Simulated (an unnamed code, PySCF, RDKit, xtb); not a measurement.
# C5H7GeNO: which of the isomers drawn lies lowest?

A sample of isomers of C5H7GeNO is drawn. Aim: find which of them has the lowest free energy at 298.15 K, then its properties. The sample is small against all isomers, and the most stable one of this formula need not be in it.

The funnel: GFN2-xTB relaxations, single points with a density functional, relaxations at r2SCAN-D4/def2-SVP, harmonic vibrations (at GFN2-xTB), and a last energy at a higher level. All values are calculated.

**1. Possible bonding patterns**

Isomers were taken from a list of plausible structures; this is a sample, not all of them. That gives 6 candidates.

```tsv
label	SMILES	spin
c076	C=C[C@@H]1O[C@@H](C#N)[GeH2]1	singlet
c300	C=C[O][GeH2]/[CH]=C/C#N	singlet
c518	[CH3][Ge@H]([C]#N)[CH2]C=C=O	singlet
c630	[GeH3][O]c1cccnc1	singlet
c795	C=[N][GeH2][c]1ccco1	singlet
c855	N#C[C@@H]1C=CC[O][GeH2]1	singlet
```

Candidates are built by distance geometry, with a force field where one applies, in up to four conformers (letters a to d).

**2. Cheap relaxation of all starts**

All 17 starts are relaxed the same way. One of them, c300d (taken from a list of plausible isomers, embedded by distance geometry and UFF), in full:

Input file start.xyz:

```xyz
15
c300d
C      3.044699    -2.270625    -0.132013
C      3.619466    -1.226735     0.517545
C      0.062522    -0.861923     1.303250
C     -1.265755    -0.833195     1.178372
C     -2.090462    -1.678581     1.915185
Ge     1.215568     0.305122     0.385811
N     -2.855420    -2.405527     2.441724
O      2.955585     0.006308     0.809698
H      3.622546    -3.158692    -0.278854
H      2.064908    -2.236577    -0.439538
H      4.664008    -1.284179     0.831849
H      0.913381     1.768177     0.767404
H      0.983830     0.137654    -1.144198
H      0.519756    -1.561743     1.956516
H     -1.695207    -0.113664     0.537755
```

Launch:

```console
$ xtb start.xyz --gfn 2 --opt
```

Standard output (excerpt; [...] marks lines left out):

```text
* xtb version 6.7.1
[...]
          :  # basis functions                  45          :
[...]
          :  # electrons                        42          :
[...]
          :  Hamiltonian                  GFN2-xTB          :
[...]
          :  net charge                          0          :
          :  unpaired electrons                  0          :
[...]
   *** convergence criteria satisfied after 14 iterations ***
[...]
   *** GEOMETRY OPTIMIZATION CONVERGED AFTER 37 ITERATIONS ***
[...]
   *** convergence criteria satisfied after 3 iterations ***
[...]
         ::                     SUMMARY                     ::
         :::::::::::::::::::::::::::::::::::::::::::::::::::::
         :: total energy             -23.094273915519 Eh    ::
         :: gradient norm              0.000691810934 Eh/a0 ::
         :: HOMO-LUMO gap              2.747670295018 eV    ::
         ::.................................................::
         :: SCC energy               -23.449873860061 Eh    ::
         :: -> isotropic ES            0.021065301378 Eh    ::
         :: -> anisotropic ES          0.002195189561 Eh    ::
         :: -> anisotropic XC          0.025526624030 Eh    ::
         :: -> dispersion             -0.010688491272 Eh    ::
         :: repulsion energy           0.355599944542 Eh    ::
         :: add. restraining           0.000000000000 Eh    ::
         :: total charge              -0.000000000000 e     ::
         :::::::::::::::::::::::::::::::::::::::::::::::::::::
[...]
        21        2.0000           -0.3973901             -10.8135 (HOMO)
        22                         -0.2964151              -8.0659 (LUMO)
[...]
     #   Z          covCN         q      C6AA      α(0)
     1   6          2.833    -0.133    31.397     9.182
     2   6          2.813     0.112    25.521     8.277
     3   6          2.810    -0.061    29.502     8.899
     4   6          2.906    -0.016    28.416     8.741
     5   6          1.906     0.118    28.206     8.577
     6  32          3.615     0.219   167.805    23.283
     7   7          0.911    -0.219    25.770     7.342
     8   8          1.634    -0.307    19.136     5.905
     9   1          0.926     0.048     2.348     2.396
    10   1          0.926     0.047     2.358     2.401
    11   1          0.925     0.044     2.392     2.418
    12   1          0.939     0.016     2.798     2.615
    13   1          0.935    -0.000     3.059     2.735
    14   1          0.925     0.063     2.160     2.298
[...]
molecular dipole:
                 x           y           z       tot (Debye)
 q only:        0.278       0.527      -0.576
   full:        0.575       0.609      -0.724       2.814
molecular quadrupole (traceless):
[...]
          | TOTAL ENERGY              -23.094273915519 Eh   |
          | GRADIENT NORM               0.000691810934 Eh/α |
          | HOMO-LUMO GAP               2.747670295018 eV   |
           -------------------------------------------------
[...]
```

**3. What the search left**

17 of the 17 relaxations converged; 1 ended on a minimum already found. 16 distinct structures remain:

```tsv
label	start	SMILES after	spin	energy (kcal/mol)
c630a	drawn	[GeH3][O]c1cccnc1	singlet	0.0
c855a	drawn	N#C[C@@H]1C=CC[O][GeH2]1	singlet	40.4
c795a	drawn	C=[N][GeH2][c]1ccco1	singlet	40.5
c795b	drawn	C=[N][GeH2][c]1ccco1	singlet	40.5
c795c	drawn	C=[N][GeH2][c]1ccco1	singlet	41.2
c855b	drawn	N#C[C@@H]1C=CC[O][GeH2]1	singlet	41.6
c300d	drawn	C=C[O][GeH2]/[CH]=C/C#N	singlet	63.1
c300c	drawn	C=C[O][GeH2]/[CH]=C/C#N	singlet	63.3
c300a	drawn	C=C[O][GeH2]/[CH]=C/C#N	singlet	66.0
c300b	drawn	C=C[O][GeH2]/[CH]=C/C#N	singlet	66.2
c518d	drawn	[CH3][Ge@H]([C]#N)[CH2]C=C=O	singlet	72.2
c518c	drawn	[CH3][Ge@H]([C]#N)[CH2]C=C=O	singlet	72.3
c518b	drawn	[CH3][Ge@H]([C]#N)[CH2]C=C=O	singlet	72.5
c076c	drawn	C=C[C@@H]1O[C@@H](C#N)[GeH2]1	singlet	84.6
c076b	drawn	C=C[C@@H]1O[C@@H](C#N)[GeH2]1	singlet	84.6
c076a	drawn	C=C[C@@H]1O[C@@H](C#N)[GeH2]1	singlet	85.3
```

**4. Screening with a density functional**

A choice of the minima (the low ones first, few conformers of a pattern, up to a cap) and the lowest that fell apart get a single point at r2SCAN-D4/def2-SVP on the tight-binding geometry, and one at HF/STO-3G for comparison. The lowest singlets are also tried as triplets at the same geometry (label ending in t). The first, c630a:

Input file input.yaml:

```yaml
crystal:
  periodic: [false, false, false]
  atoms:
    - {symbol: C, position_ang: [0.550054, 1.097003, 0.737714]}
    - {symbol: C, position_ang: [0.017226, -0.132940, 0.370956]}
    - {symbol: C, position_ang: [-0.478440, -0.970200, 1.354837]}
    - {symbol: C, position_ang: [-0.422608, -0.545888, 2.673096]}
    - {symbol: C, position_ang: [0.555379, 1.421073, 2.097682]}
    - {symbol: Ge, position_ang: [1.193832, 1.877567, -1.893747]}
    - {symbol: N, position_ang: [0.083369, 0.622408, 3.031658]}
    - {symbol: O, position_ang: [1.058401, 1.987387, -0.140013]}
    - {symbol: H, position_ang: [1.834375, 3.191065, -2.161092]}
    - {symbol: H, position_ang: [2.052822, 0.699215, -2.255838]}
    - {symbol: H, position_ang: [-0.176320, 1.738830, -2.494195]}
    - {symbol: H, position_ang: [-0.000214, -0.412697, -0.677552]}
    - {symbol: H, position_ang: [-0.898914, -1.931025, 1.099872]}
    - {symbol: H, position_ang: [-0.795676, -1.161306, 3.479931]}
    - {symbol: H, position_ang: [0.960809, 2.368379, 2.426379]}
basis:
  gaussian:
    orbitals: def2-SVP
hamiltonian:
  xc: r2scan
  dispersion: d4
scf:
  lower_state_search: off
```

Launch:

```console
$ dft run input.yaml --threads 4 --pin off --max-ram 7830MiB --events-out events.jsonl --progress --plain --runs-dir runs
```

Standard output (excerpt; [...] marks lines left out):

```text
Warning: RAYON_NUM_THREADS=4 ignored (pool sized by the plan → 4); use --threads N
Functional definition: r2SCAN
  name "r2SCAN"
[...]
1862 factors; their error is unknown
[...]
mean field -65335.31079147 eV, -2401.0283857221 hartree, gradient 6.2e-6 eV, S^2 0.000000; 0 other end points of the search recorded, 0 dependent functions left out
reference -65335.31080356 eV, -2401.0283861667 hartree; 42, 42 occupied and 123, 123 virtual orbitals, 1862 factors
Total energy: -65335.42222755 eV, -2401.0324809226 hartree
Checks for a lower state left out: stability, starts, cluster_reference, orbital_swaps, neighbouring_geometries, increment
```

It took 2.7 s on 4 threads of Arm Neoverse V1, shared host; peak memory 0.24 GiB.

Relative energies in kcal/mol, each column from its lowest structure that stays in one piece:

```tsv
label	SMILES	spin	GFN2-xTB	HF/STO-3G	r2SCAN-D4/def2-SVP
c630a	[GeH3][O]c1cccnc1	singlet	0.0	0.0	0.0
c855a	N#C[C@@H]1C=CC[O][GeH2]1	singlet	40.4	6.0	25.5
c795a	C=[N][GeH2][c]1ccco1	singlet	40.5	19.7	34.3
c795b	C=[N][GeH2][c]1ccco1	singlet	40.5	20.0	34.4
c630at	[GeH3][O]c1cccnc1	triplet	–	–	91.6
c795at	C=[N][GeH2][c]1ccco1	triplet	–	–	112.0
c855at	N#C[C@@H]1C=CC[O][GeH2]1	triplet	–	–	117.5
```

**5. Refinement at r2SCAN-D4/def2-SVP**

3 candidates are relaxed at r2SCAN-D4/def2-SVP (chosen among the lowest in one piece). The first, c630a:

input.yaml: that of step 4 with these lines changed.

```diff
@@ -9,3 +9,3 @@
     - {symbol: Ge, position_ang: [1.193832, 1.877567, -1.893747]}
-    - {symbol: N, position_ang: [0.083369, 0.622408, 3.031658]}
+    - {symbol: "N", position_ang: [0.083369, 0.622408, 3.031658]}
     - {symbol: O, position_ang: [1.058401, 1.987387, -0.140013]}
@@ -22,5 +22,7 @@
 hamiltonian:
-  xc: r2scan
+  xc: {name: r2SCAN}
   dispersion: d4
 scf:
-  lower_state_search: off
+  lower_state_search: "off"
+relax:
+  f_tol: 0.006
```

Launch:

```console
$ dft run input.yaml --threads 4 --pin off --max-ram 7830MiB --events-out events.jsonl --progress --plain --runs-dir runs
```

Standard output (excerpt; [...] marks lines left out):

```text
Warning: RAYON_NUM_THREADS=4 ignored (pool sized by the plan → 4); use --threads N
[...]
[... 2 set-up lines as earlier in the session ...]
[...]
1862 factors; their error is unknown
[...]
mean field -65335.31078976 eV, -2401.0283856595 hartree, gradient 3.9e-6 eV, S^2 0.000000; 0 other end points of the search recorded, 0 dependent functions left out
[...]
reference -65335.31080186 eV, -2401.0283861041 hartree; 42, 42 occupied and 123, 123 virtual orbitals, 1862 factors
relax step   1: F+E_penalty+E_count = -65335.42221375 eV  Δ(F+E_penalty+E_count) = +0.000e0 eV  max|allowed force component| = 1.272e0 eV/Å  Δτ_max = 0.0000 Å  (20 SCF iters, accepted)
[...]
relax step   7: F+E_penalty+E_count = -65335.54542076 eV  Δ(F+E_penalty+E_count) = -5.991e-5 eV  max|allowed force component| = 6.036e-3 eV/Å  Δτ_max = 0.0034 Å  (24 SCF iters, accepted)
[...]
Atom 6 at     0.076580     0.613842     3.058828 Å, force    -0.000057    -0.000058     0.000471 eV/Å
Atom 7 at     1.081338     2.049712    -0.086868 Å, force     0.000042    -0.000406     0.000443 eV/Å
Atom 8 at     1.845651     3.183389    -2.299148 Å, force     0.000042     0.000123    -0.000097 eV/Å
Atom 9 at     2.057337     0.644919    -2.201221 Å, force     0.000071     0.000126     0.000124 eV/Å
Atom 10 at    -0.229096     1.709538    -2.445613 Å, force     0.000010     0.000147     0.000187 eV/Å
Atom 11 at     0.007715    -0.397840    -0.702919 Å, force     0.000146     0.000320    -0.000081 eV/Å
Atom 12 at    -0.895818    -1.934092     1.058508 Å, force    -0.000124     0.000082    -0.000095 eV/Å
Atom 13 at    -0.818513    -1.216252     3.461707 Å, force     0.000174     0.000003    -0.000020 eV/Å
Atom 14 at     0.971613     2.396615     2.450937 Å, force    -0.000300     0.000126    -0.000120 eV/Å
Dipole moment:     0.018296    -0.144765    -0.801641 e Å
Checks for a lower state left out: stability, starts, cluster_reference, orbital_swaps, neighbouring_geometries, increment
```

Wall time 28 s (4 threads of Arm Neoverse V1, shared host); peak memory 0.25 GiB.

Energy change by step (eV): 0.0000, -0.1051, -0.1190, -0.1223, -0.1231, -0.1231, -0.1232, -0.1232.

After the run. Bond lengths: C1–C2 1.402 Å, C2–C3 1.397 Å, C3–C4 1.396 Å, C1–C5 1.411 Å, C4–N7 1.338 Å, C5–N7 1.329 Å, C1–O8 1.349 Å, Ge6–O8 1.808 Å, Ge6–H9 1.525 Å, Ge6–H10 1.535 Å, Ge6–H11 1.535 Å, C2–H12 1.095 Å, C3–H13 1.094 Å, C4–H14 1.097 Å, C5–H15 1.098 Å. Some angles: C1–C2–C3 118.5°, C2–C1–C5 117.7°, C2–C1–O8 124.8°, C5–C1–O8 117.5°, C2–C3–C4 119.0°, C3–C4–N7 122.8°, C1–C5–N7 123.5°, C4–N7–C5 118.4°, C1–O8–Ge6 124.9°, C1–C2–H12 121.1°.

**6. Ranking at r2SCAN-D4/def2-SVP**

```tsv
label	spin	r2SCAN-D4/def2-SVP (kcal/mol)	r2SCAN-D4/def2-SVP, relaxed (kcal/mol)	time
c630a	singlet	0.0	0.0	28 s
c855a	singlet	25.5	24.2	93 s
c795a	singlet	34.3	33.8	69 s
```

c630a: Bond lengths: C1–C2 1.402 Å, C2–C3 1.397 Å, C3–C4 1.396 Å, C1–C5 1.411 Å, C4–N7 1.338 Å, C5–N7 1.329 Å, C1–O8 1.349 Å, Ge6–O8 1.808 Å, Ge6–H9 1.525 Å, Ge6–H10 1.535 Å, Ge6–H11 1.535 Å, C2–H12 1.095 Å, C3–H13 1.094 Å, C4–H14 1.097 Å, C5–H15 1.098 Å. Some angles: C1–C2–C3 118.5°, C2–C1–C5 117.7°, C2–C1–O8 124.8°, C5–C1–O8 117.5°, C2–C3–C4 119.0°, C3–C4–N7 122.8°, C1–C5–N7 123.5°, C4–N7–C5 118.4°, C1–O8–Ge6 124.9°, C1–C2–H12 121.1°.

c855a: Bond lengths: C1–C2 1.453 Å, C2–C3 1.521 Å, C3–C4 1.343 Å, C4–C5 1.499 Å, C2–Ge6 1.982 Å, C1–N7 1.165 Å, C5–O8 1.406 Å, Ge6–O8 1.783 Å, C2–H9 1.105 Å, C3–H10 1.096 Å, C4–H11 1.098 Å, C5–H12 1.113 Å, C5–H13 1.108 Å, Ge6–H14 1.525 Å, Ge6–H15 1.540 Å. Some angles: C1–C2–C3 112.7°, C1–C2–Ge6 110.8°, C3–C2–Ge6 107.6°, C2–C1–N7 178.6°, C2–C3–C4 126.4°, C3–C4–C5 129.5°, C4–C5–O8 117.6°, C2–Ge6–O8 101.6°, C5–O8–Ge6 119.7°, C1–C2–H9 107.8°.

c795a: Bond lengths: C2–C3 1.377 Å, C3–C4 1.429 Å, C4–C5 1.369 Å, C2–Ge6 1.936 Å, C1–N7 1.267 Å, Ge6–N7 1.869 Å, C2–O8 1.374 Å, C5–O8 1.353 Å, C1–H9 1.114 Å, C1–H10 1.108 Å, Ge6–H11 1.531 Å, Ge6–H12 1.531 Å, C3–H13 1.090 Å, C4–H14 1.089 Å, C5–H15 1.088 Å. Some angles: C2–C3–C4 107.0°, C3–C2–Ge6 133.6°, C3–C2–O8 108.7°, Ge6–C2–O8 117.6°, C3–C4–C5 105.8°, C4–C5–O8 110.5°, C2–Ge6–N7 112.1°, C1–N7–Ge6 120.5°, C2–O8–C5 108.0°, C2–C3–H13 125.9°.

**7. Are they minima? Harmonic frequencies**

The lowest few in one piece go on as finalists. In this search the thermal terms come from GFN2-xTB at its own nearest minimum. The first, c630a:

Input file start.xyz:

```xyz
15
c630a
C      0.562880     1.128350     0.750946
C      0.030706    -0.106089     0.352624
C     -0.473410    -0.963417     1.334150
C     -0.429773    -0.562898     2.671003
C      0.556981     1.432352     2.129212
Ge     1.189903     1.870741    -1.882458
N      0.076580     0.613842     3.058828
O      1.081338     2.049712    -0.086868
H      1.845651     3.183389    -2.299148
H      2.057337     0.644919    -2.201221
H     -0.229096     1.709538    -2.445613
H      0.007715    -0.397840    -0.702919
H     -0.895818    -1.934092     1.058508
H     -0.818513    -1.216252     3.461707
H      0.971613     2.396615     2.450937
```

Launch:

```console
$ xtb start.xyz --gfn 2 --ohess tight
```

Standard output (excerpt; [...] marks lines left out):

```text
* xtb version 6.7.1
[...]
          :  # basis functions                  45          :
[...]
          :  # electrons                        42          :
[...]
          :  Hamiltonian                  GFN2-xTB          :
[...]
          :  net charge                          0          :
          :  unpaired electrons                  0          :
[...]
   *** convergence criteria satisfied after 12 iterations ***
[...]
   *** GEOMETRY OPTIMIZATION CONVERGED AFTER 9 ITERATIONS ***
[...]
   *** convergence criteria satisfied after 3 iterations ***
[...]
         ::                     SUMMARY                     ::
         :::::::::::::::::::::::::::::::::::::::::::::::::::::
         :: total energy             -23.194797415979 Eh    ::
         :: gradient norm              0.000120647111 Eh/a0 ::
         :: HOMO-LUMO gap              3.264233634238 eV    ::
         ::.................................................::
         :: SCC energy               -23.495804215533 Eh    ::
         :: -> isotropic ES            0.020060719114 Eh    ::
         :: -> anisotropic ES          0.000877973859 Eh    ::
         :: -> anisotropic XC          0.014549531040 Eh    ::
         :: -> dispersion             -0.011938898262 Eh    ::
         :: repulsion energy           0.301006799553 Eh    ::
         :: add. restraining           0.000000000000 Eh    ::
         :: total charge               0.000000000000 e     ::
         :::::::::::::::::::::::::::::::::::::::::::::::::::::
[...]
        21        2.0000           -0.3697498             -10.0614 (HOMO)
        22                         -0.2497914              -6.7972 (LUMO)
[...]
molecular dipole:
                 x           y           z       tot (Debye)
 q only:       -0.040      -0.283      -0.860
   full:       -0.065      -0.399      -1.131       3.053
molecular quadrupole (traceless):
[...]
          | TOTAL ENERGY              -23.194797415981 Eh   |
          | TOTAL ENTHALPY            -23.084441320730 Eh   |
          | TOTAL FREE ENERGY         -23.127688581882 Eh   |
          | GRADIENT NORM               0.000120599555 Eh/α |
[...]
```

**8. Zero-point energy and free-energy terms**

As xtb prints them, at 298.15 K, with its own treatment of low modes:

```tsv
label	SMILES	spin	lowest mode (cm⁻¹)	zero-point (kcal/mol)	G − E (kcal/mol)
c630a	[GeH3][O]c1cccnc1	singlet	57	63.4	42.1
c855a	N#C[C@@H]1C=CC[O][GeH2]1	singlet	28	64.3	42.6
c795a	C=[N][GeH2][c]1ccco1	singlet	16	63.9	41.8
```

**9. Energies at the top level**

Each finalist gets a single point at CCSD(T)/def2-SVP + MP2/def2-TZVPP - MP2/def2-SVP.

c630a, CCSD(T)/def2-SVP:

Input file input.yaml:

```yaml
crystal:
  periodic: [false, false, false]
  atoms:
    - symbol: C
      position_ang: [0.562880, 1.128350, 0.750946]
    - symbol: C
      position_ang: [0.030706, -0.106089, 0.352624]
    - symbol: C
      position_ang: [-0.473410, -0.963417, 1.334150]
    - symbol: C
      position_ang: [-0.429773, -0.562898, 2.671003]
    - symbol: C
      position_ang: [0.556981, 1.432352, 2.129212]
    - symbol: Ge
      position_ang: [1.189903, 1.870741, -1.882458]
    - symbol: N
      position_ang: [0.076580, 0.613842, 3.058828]
    - symbol: O
      position_ang: [1.081338, 2.049712, -0.086868]
    - symbol: H
      position_ang: [1.845651, 3.183389, -2.299148]
    - symbol: H
      position_ang: [2.057337, 0.644919, -2.201221]
    - symbol: H
      position_ang: [-0.229096, 1.709538, -2.445613]
    - symbol: H
      position_ang: [0.007715, -0.397840, -0.702919]
    - symbol: H
      position_ang: [-0.895818, -1.934092, 1.058508]
    - symbol: H
      position_ang: [-0.818513, -1.216252, 3.461707]
    - symbol: H
      position_ang: [0.971613, 2.396615, 2.450937]
basis:
  gaussian:
    orbitals: def2-SVP
correlation:
  method: ccsd_t
  frozen_orbitals: {Ge: 9, C: 1, O: 1, "N": 1, H: 0}
```

Launch:

```console
$ dft run input.yaml --threads 4 --pin off --max-ram 7830MiB --events-out events.jsonl --progress --plain --runs-dir runs
```

Standard output (excerpt; [...] marks lines left out):

```text
Warning: RAYON_NUM_THREADS=4 ignored (pool sized by the plan → 4); use --threads N
Functional definition: HF
  name "HF"
[...]
1675 factors; integrals over basis functions are off by at most 1.3e-3 eV
[...]
mean field -65241.60508864 eV, -2397.5847646594 hartree, gradient 3.4e-6 eV, S^2 0.000000; 0 other end points of the search recorded, 0 dependent functions left out; unrestricted orbitals would lower it
16 core orbitals not correlated: weight in the atoms' cores, before any rotation towards them, 1.000 or more for the frozen orbitals, at most 0.000 for the correlated occupied ones
reference -65241.60508864 eV, -2397.5847646594 hartree; 26, 26 occupied and 123, 123 virtual orbitals, 1675 factors
second order -33.25386982 eV of doubles, -0.00000000 eV of singles
cycle   1  -33.01545911 eV  change    2.4e-1 eV  update   1.5e-1
[...]
cycle   9  -34.27364897 eV  change   -2.8e-5 eV  update   5.1e-5
perturbative correction -1.36672439 eV, -0.0502261948 hartree
Total energy: -65277.24546200 eV, -2398.8945242224 hartree
```

Run time: 85 s. Hardware: 4 threads of Arm Neoverse V1, shared host; peak memory 1.9 GiB.

**10. c630a at MP2/def2-TZVPP**

Input file input.yaml:

```yaml
crystal:
  periodic: [false, false, false]
  atoms:
    - {symbol: C, position_ang: [0.562880, 1.128350, 0.750946]}
    - {symbol: C, position_ang: [0.030706, -0.106089, 0.352624]}
    - {symbol: C, position_ang: [-0.473410, -0.963417, 1.334150]}
    - {symbol: C, position_ang: [-0.429773, -0.562898, 2.671003]}
    - {symbol: C, position_ang: [0.556981, 1.432352, 2.129212]}
    - {symbol: Ge, position_ang: [1.189903, 1.870741, -1.882458]}
    - {symbol: "N", position_ang: [0.076580, 0.613842, 3.058828]}
    - {symbol: O, position_ang: [1.081338, 2.049712, -0.086868]}
    - {symbol: H, position_ang: [1.845651, 3.183389, -2.299148]}
    - {symbol: H, position_ang: [2.057337, 0.644919, -2.201221]}
    - {symbol: H, position_ang: [-0.229096, 1.709538, -2.445613]}
    - {symbol: H, position_ang: [0.007715, -0.397840, -0.702919]}
    - {symbol: H, position_ang: [-0.895818, -1.934092, 1.058508]}
    - {symbol: H, position_ang: [-0.818513, -1.216252, 3.461707]}
    - {symbol: H, position_ang: [0.971613, 2.396615, 2.450937]}
basis:
  gaussian: {orbitals: def2-TZVPP}
magnetization: {spin_polarized: false}
correlation: {method: mp2, frozen_orbitals: {Ge: 9, C: 1, O: 1, "N": 1, H: 0}}
```

Launch:

```console
$ dft run input.yaml --threads 4 --pin off --max-ram 7830MiB --events-out events.jsonl --progress --plain --runs-dir runs
```

Standard output:

```text
Warning: RAYON_NUM_THREADS=4 ignored (pool sized by the plan → 4); use --threads N
[... 2 set-up lines as earlier in the session ...]
  exchange = exact_x
  correlation = 0
2236 factors; integrals over basis functions are off by at most 9.8e-4 eV
mean field evaluation 1: about -65253.1731 eV, gradient 4.3e1 eV
mean field evaluation 2: about -65253.6597 eV, gradient 4.3e1 eV
mean field evaluation 4: about -65258.6463 eV, gradient 6.3e0 eV
mean field evaluation 8: about -65258.7521 eV, gradient 3.6e-1 eV
mean field evaluation 16: about -65258.7531 eV, gradient 1.2e-6 eV
mean field -65258.75312167 eV, -2398.2149432496 hartree, gradient 1.2e-6 eV, S^2 0.000000; 0 other end points of the search recorded, 0 dependent functions left out; unrestricted orbitals would lower it
16 core orbitals not correlated: weight in the atoms' cores, before any rotation towards them, 1.000 or more for the frozen orbitals, at most 0.000 for the correlated occupied ones
reference -65258.75312167 eV, -2398.2149432496 hartree; 26, 26 occupied and 321, 321 virtual orbitals, 2236 factors
second order -40.12841622 eV of doubles, -0.00000000 eV of singles
Total energy: -65298.88153789 eV, -2399.6896353457 hartree
```

Wall time 16 s (4 threads of Arm Neoverse V1, shared host); peak memory 1.5 GiB.

(Continued in part 2 of 2.)
